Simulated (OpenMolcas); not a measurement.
**Si, step by step**

We compute a series of 9 runs (ROHF/6-31G*, CASSCF(4,4)/6-31G*, CASPT2(4,4)/6-31G*, CASPT2[IPEA 0](4,4)/6-31G*, SC-NEVPT2(4,4)/6-31G*, PC-NEVPT2(4,4)/6-31G*, MC-PDFT[tPBE](4,4)/6-31G*, MC-PDFT[ftPBE](4,4)/6-31G*, and more) of Si. 

Program for the calculation: OpenMolcas 26.06.

88 further runs of the same task are left out: 88 set aside as unsound or not needed.

## (1) The energy at ROHF/6-31G(d) (spherical functions) (run 1)

Contents of step1.input:

```
&GATEWAY
 BASLIB=$CurrDir
 COORD
 1
 angstrom
 Si       0.000000       0.000000       0.000000
 BASIS=6-31Gs
 GROUP=NoSym

&SEWARD

&SCF
 UHF
 SPIN=3
 PRORBITALS=1 2

&RASSCF
 FILEORB=$Project.UnaOrb
 SPIN=3
 NACTEL=2 0 0
 INACTIVE=6
 RAS2=2
 OUTORBITALS=Canonical
 ORBLISTING=Few
```

The basis set 6-31G* is read from a file made from the Basis Set Exchange's data (not shown).

Run with:

```
$ export MOLCAS_MEM=1860
$ pymolcas step1.input > step1.log
```

Log:

```text
--- Start Module: gateway ---

                                              &GATEWAY

                       available to each process: 1.9 GB of memory, 1 thread

 Basis Set     1 Label: SI.6-31GS
 Basis set is read from library:.
 basistype.tbl is not found

++    Symmetry information:
      ---------------------

                    Character Table for C1

                             E
                    a        1  x, y, xy, Rz, z, xz, Ry, yz, Rx, I
--

++    Basis set information:
      ----------------------

      Basis set label: SI.6-31GS.........

      Electronic valence basis set:
      ------------------
      Associated Effective Charge  14.000000 au
      Associated Actual Charge     14.000000 au
      Nuclear Model: Point charge

      Shell  nPrim  nBasis  Cartesian Spherical Contaminant
         s      16       4        X
         p      10       3        X
         d       1       1                 X
--

++    Molecular structure info:
      -------------------------

                    ************************************************
                    **** Cartesian Coordinates / bohr, angstrom ****
                    ************************************************

     Center  Label                x              y              z                     x              y              z
        1      SI1              0.000000       0.000000       0.000000              0.000000       0.000000       0.000000
--

            Nuclear Potential Energy              0.00000000 au

--- Stop Module: gateway /rc=_RC_ALL_IS_WELL_ ---

--- Start Module: seward ---

                                              &SEWARD

                       available to each process: 1.9 GB of memory, 1 thread

               SEWARD will generate:
                  Multipole Moment integrals up to order  2
                  Kinetic Energy integrals
                  Nuclear Attraction integrals (point charge)
                  One-Electron Hamiltonian integrals
                  Velocity integrals
                  Orbital angular momentum around (  0.0000   0.0000   0.0000 )
                  Velocity quadrupole around (  0.0000   0.0000   0.0000 )
                  Two-Electron Repulsion integrals

                   Integrals are discarded if absolute value <: 1.00E-14
                   Integral cutoff threshold is set to       <: 1.00E-16

            Nuclear Potential Energy              0.00000000 au

      Basis set specifications :
      Symmetry species         a
      Basis functions           18

--- Stop Module: seward /rc=_RC_ALL_IS_WELL_ ---

--- Start Module: scf ---

                                                &SCF

                       available to each process: 1.9 GB of memory, 1 thread

++    Input section:
      --------------

      Header of the integral files:

      Cartesian coordinates in angstrom:
      -----------------------------------------------------
      No.  Label        X            Y            Z
      -----------------------------------------------------
       1   SI1        0.00000000   0.00000000   0.00000000
      -----------------------------------------------------
      Nuclear repulsion energy =    0.00000000
--

++    Orbital specifications:
      -----------------------

      Symmetry species               1
                                     a
      Frozen orbitals                0
      Start temperature = 0.500
      End temperature   = 0.010
      Temperature Factor= 0.460
      Deleted orbitals               0
      Total number of orbitals      18
      Number of basis functions     18
--

      Molecular charge                           0.000

++    Optimization specifications:
      ----------------------------

      SCF Algorithm: Conventional USCF
      D(i)-D(i-1) density differences are used
      Number of density matrices in core                 5
      Maximum number of NDDO SCF iterations            400
      Maximum number of HF SCF iterations              400
      Threshold for SCF energy change             1.00E-09
      Threshold for density matrix                1.00E-04
      Threshold for Fock matrix                   1.50E-04
      Threshold for linear dependence             1.00E-09
      Threshold at which DIIS is turned on        1.50E-01
      Maximum depth in the DIIS procedure                5
      Maximum depth in the BFGS Hessian update          30
      Threshold at which QNR/C2DIIS is turned on  7.50E-02
      Threshold for Norm(delta) (QNR/C2DIIS)      1.00E-03
      All orbitals punched on: UHFORB
--

      Input vectors read from INPORB
      Orbital file label: *Guess orbitals

++ Convergence information
                               UHF SCF        iterations: Energy and convergence statistics

Iter     Tot. SCF        One-elec.       Two-elec.     Energy      Max Dij or  Max Fij      DNorm      TNorm      AccCon     Time
         Energy          Energy          Energy        Change      Delta Norm                                                in Sec.
   1  -288.352538650  -400.131987834   111.779449183   0.00E+00    7.58E-02*   9.27E-02*    5.19E+00   5.28E+01   None         0.
   2  -288.061029522  -398.785787463   110.724757941   2.92E-01*   7.13E-02*   5.38E-15     1.74E+00   5.26E+01   EDIIS        0.
   3  -288.526186126  -399.628582878   111.102396752  -4.65E-01*   3.36E-02*   1.85E-02*    6.26E-01   5.27E+01   EDIIS        0.
[... 10 lines of this table left out ...]
  14  -288.830631875  -400.555593995   111.724962120  -1.86E-03*   2.08E-02*   8.76E-03*    1.14E-01   5.29E+01   EDIIS        0.

       Fermi aufbau procedure completed!
      nOcc(alpha)=    8
      nOcc(beta) =    6

[... 7 lines left out ...]
       Convergence after  20 Iterations
[... 3 lines left out ...]
 *                                             SCF/KS-DFT Program, Final results                                             *
 *                                                       Final Results                                                       *
[... 98 lines left out ...]
      Title: Natural orbitals
[... 29 lines left out ...]
      Dipole Moment (debye):
[... 31 lines left out ...]
      Nuclear repulsion energy =    0.00000000
[... 44 lines left out ...]
++    Optimization specifications:
      ----------------------------

      RASSCF algorithm: Conventional
      Maximum number of macro iterations       200
      Maximum number of SX iterations          100
      Threshold for RASSCF energy            1.000E-08
      Threshold for max MO rotation          1.000E-01
      Threshold for max BLB element          1.000E-04
      Level shift parameter                  5.000E-01
      Make Quasi-Newton update
--

      The MO-coefficients are taken from the file:
      step1.UnaOrb
      Title:UHF natural orbitals

      Total molecular charge    0.00

      ************************************************************************************************************************
      *                                            Wave function control section                                             *
      ************************************************************************************************************************

                                         RASSCF iterations: Energy and convergence statistics
                                         ----------------------------------------------------

          iter iter root      energy       change     param      element    value   shift minimum  type update hh:mm:ss
 Nr of preliminary CI iterations:   1
        1   1    4    1  -288.82841404    0.00E+00   1.74E-03    6   9 1 -4.26E-03*  0.34   0.00    SX    NO    0:00:00
        2   1    4    1  -288.82842723   -1.32E-05* -7.43E-04    6   9 1 -1.58E-03*  0.34   0.00    SX    NO    0:00:00
        3   1    4    1  -288.82842921   -1.99E-06*  3.39E-04    6   9 1 -5.84E-04*  0.34   0.00    SX    NO    0:00:00
        4   1    4    1  -288.82842955   -3.41E-07*  1.63E-04    6   9 1 -2.15E-04*  0.34   0.00    SX    NO    0:00:00
        5   1    4    1  -288.82842962   -6.76E-08*  1.42E-04    6   9 1 -7.82E-05   0.34   1.87    LS   YES    0:00:00
        6   1    3    1  -288.82842964   -1.87E-08*  1.66E-05    6   9 1  4.07E-05   0.34   1.00    QN   YES    0:00:00
        7   1    3    1  -288.82842964   -1.75E-09   1.40E-05    6   9 1  1.92E-05   0.34   1.85    QN   YES    0:00:00
      Convergence after  7 iterations
        8   1    3    1  -288.82842964   -4.73E-10   1.40E-05    6  13 1  8.14E-07   0.34   1.85    QN   YES    0:00:00

      ************************************************************************************************************************
                                                      Wave function printout:
                       occupation of active orbitals, and spin coupling of open shells (u,d: Spin up or down)
      ************************************************************************************************************************

      Note: transformation to natural orbitals
      has been made, which may change the order of the CSFs.

      printout of CI-coefficients larger than  0.05 for root  1
      energy=    -288.828430
      conf/sym  11     Coeff  Weight
             1  uu   1.00000 1.00000

      Natural orbitals and occupation numbers for root  1
      sym 1:   1.000000   1.000000

      ************************************************************************************************************************
      *                                                    Final results                                                     *
      ************************************************************************************************************************

++    Final optimization conditions:
      ------------------------------

      Average CI energy                            -288.82842964
      RASSCF energy for state  1                   -288.82842964
      Super-CI energy                                -0.00000000
      RASSCF energy change                           -0.00000000
      Max change in MO coefficients               2.444E-05
      Max non-diagonal density matrix element     1.404E-05
      Maximum BLB matrix element                  8.143E-07
      (orbital pair   6,  13 in symmetry   1)
      Norm of electronic gradient            1.151E-06
--

      Final state energy(ies):
      ------------------------

::    RASSCF root number  1 Total energy:   -288.82842964

++    Molecular orbitals:
      -------------------

      All orbitals are eigenfunctions of the PT2 Fock matrix

      Molecular orbitals for symmetry species 1: a

      Orbital                 1         2         3         4         5         6         7         8         9
      Energy           -68.7946   -6.1518   -4.2528   -4.2504   -4.2504   -0.5383   -0.1076   -0.1076    0.0098

     1 SI1    1s         0.9972   -0.2699    0.0000   -0.0000   -0.0000   -0.0661   -0.0000    0.0000   -0.0000
[... 16 lines of this table left out ...]
    18 SI1    3d2+      -0.0000   -0.0003   -0.0000   -0.0000    0.0000   -0.0009    0.0000    0.0000   -0.0000
--

      Von Neumann Entropy (Root   1) =  1.00000

      Mulliken population analysis for root number:  1
      -----------------------------------------------

++    Molecular charges:
      ------------------

      Mulliken charges per centre and basis function type
      ---------------------------------------------------

                SI1
      1s       6.0000
      2px      2.9996
      2pz      2.9429
      2py      2.0575
      3d2+     0.0000
      3d1+     0.0000
      3d0      0.0000
      3d1-     0.0000
      3d2-     0.0000
      Total   14.0000

      N-E     -0.0000

      Total electronic charge=   14.000000

      Total            charge=   -0.000000
--

      Expectation values of various properties for root number:  1
      -----------------------------------------------------------

++    Molecular properties:
      ---------------------

      Charge (e):
                      =   -0.0000
      Dipole Moment (debye):
      Origin of the operator (angstrom)=    0.0000    0.0000    0.0000
                   X= -9.7516E-16               Y= -2.9288E-16               Z=  2.7603E-16           Total=  1.0549E-15
      Quadrupole Moment (debye*angstrom):
      Origin of the operator (angstrom)=    0.0000    0.0000    0.0000
                  XX= -1.5911E+01              XY=  9.5600E-02              XZ=  2.3512E-02              YY= -1.1438E+01
                  YZ=  1.1011E+00              ZZ= -1.5642E+01
      In traceless form (debye*angstrom)
                  XX= -2.3711E+00              XY=  1.4340E-01              XZ=  3.5268E-02              YY=  4.3389E+00
                  YZ=  1.6517E+00              ZZ= -1.9678E+00
--

      Mulliken spin population analysis for root number:  1
      ---------------------------------------------------

++    Molecular charges:
      ------------------

      Mulliken spin population per centre and basis function type
      ---------------------------------------------------

                SI1
      1s       0.0000
      2px      0.9996
      2pz      0.9429
      2py      0.0575
      3d2+     0.0000
      3d1+     0.0000
      3d0      0.0000
      3d1-     0.0000
      3d2-     0.0000
      Total    2.0000

      Total electronic spin=    2.000000
--

      Canonical orbitals are written to the RASORB file
      Natural orbitals for root   1 are written to the RASORB.1 file
      Spin density orbitals for root   1 are written to the SPDORB.1 file

--- Stop Module: rasscf /rc=_RC_ALL_IS_WELL_ ---

.##################.
.# Happy landing! #.
.##################.

    Timing: Wall=3.41 User=2.56 System=0.73
```

Run time: 3.9 s. Hardware: 1 thread of AMD EPYC 7R43 (Zen 3), shared host; peak memory 0.37 GiB.

## (2) The Si atom: a single-point energy at CASSCF(4,4)/6-31G(d) (spherical functions) (run 2)

Contents of step2.inp:

```
* Si CASSCF
&GATEWAY
BASLIB=$CurrDir
COORD
1
angstrom
Si       0.000000       0.000000       0.000000
BASIS=6-31Gs
GROUP=NoSym
&SEWARD
&RASSCF
FILEORB=$CurrDir/step1.RasOrb
SPIN=3
NACTEL=4 0 0
INACTIVE=5
RAS2=4
ORBLISTING=Few
ORBAPPEAR=Compact
```

The basis set 6-31G* is read from a file made from the Basis Set Exchange's data (not shown).

Run the same way, it converges to -288.84178 Eh (log not shown).

Runs 3 to 8 aren't shown in full; the table further down has their settings and results.

## (3) The Si atom: a single-point energy at MRCI(4,4)/6-31G(d) (spherical functions) (run 9)

Contents of step9.input:

```
* Si MRCI
&gateway
baslib
$CurrDir
coord
1
angstrom
Si       0.000000       0.000000       0.000000
basis
6-31Gs
group
NoSym
&seward
&rasscf
fileorb
$CurrDir/step2.RasOrb
spin
3
nactel
4 0 0
inactive
5
ras2
4
orblisting
Few
orbappear
Compact
&motra
lumorb
frozen
5
&guga
electrons
4
spin
3
inactive
0
active
4
ciall
1
&mrci
sdci
```

The basis set 6-31G* is read from a file made from the Basis Set Exchange's data (not shown).

Run the same way, it converges to -288.88767 Eh (log not shown).

## (4) Overview of the runs

```
run                                             level   active rule  inactive  energy (Eh)  dipole moment (D) of the reference  wall time
  1                 ROHF/6-31G* (spherical functions)             –         –  -288.828430                                0.00      3.9 s
  2          CASSCF(4,4)/6-31G* (spherical functions)  full valence         5  -288.841782                                0.00      2.6 s
  3          CASPT2(4,4)/6-31G* (spherical functions)  full valence         5  -288.874539                                0.00      2.6 s
  4  CASPT2[IPEA 0](4,4)/6-31G* (spherical functions)  full valence         5  -288.879864                                0.00      2.6 s
  5       SC-NEVPT2(4,4)/6-31G* (spherical functions)  full valence         5  -288.876253                                0.00      2.5 s
  6       PC-NEVPT2(4,4)/6-31G* (spherical functions)  full valence         5  -288.876340                                0.00      2.6 s
  7   MC-PDFT[tPBE](4,4)/6-31G* (spherical functions)  full valence         5  -289.194873                                0.00      2.8 s
  8  MC-PDFT[ftPBE](4,4)/6-31G* (spherical functions)  full valence         5  -289.260102                                0.00      2.8 s
  9            MRCI(4,4)/6-31G* (spherical functions)  full valence         5  -288.887670                                0.00      2.7 s
```

## (5) Results

```
                                      quantity          value
                  Si atom, run 9: total energy  -288.88767 Eh
Si atom, run 9: dipole moment (CASSCF density)         0.00 D
```

In words: Below the ROHF energy at the same shape and in the same basis (6-31G*): CASSCF(4,4) -13.4 mEh; CASPT2(4,4) -46.1 mEh; CASPT2[IPEA 0](4,4) -51.4 mEh; SC-NEVPT2(4,4) -47.8 mEh; PC-NEVPT2(4,4) -47.9 mEh; MRCI(4,4) -59.2 mEh. Active-space methods hold only the correlation inside their space unless a perturbation or CI step follows. All runs together took 25 s, the longest 3.9 s.
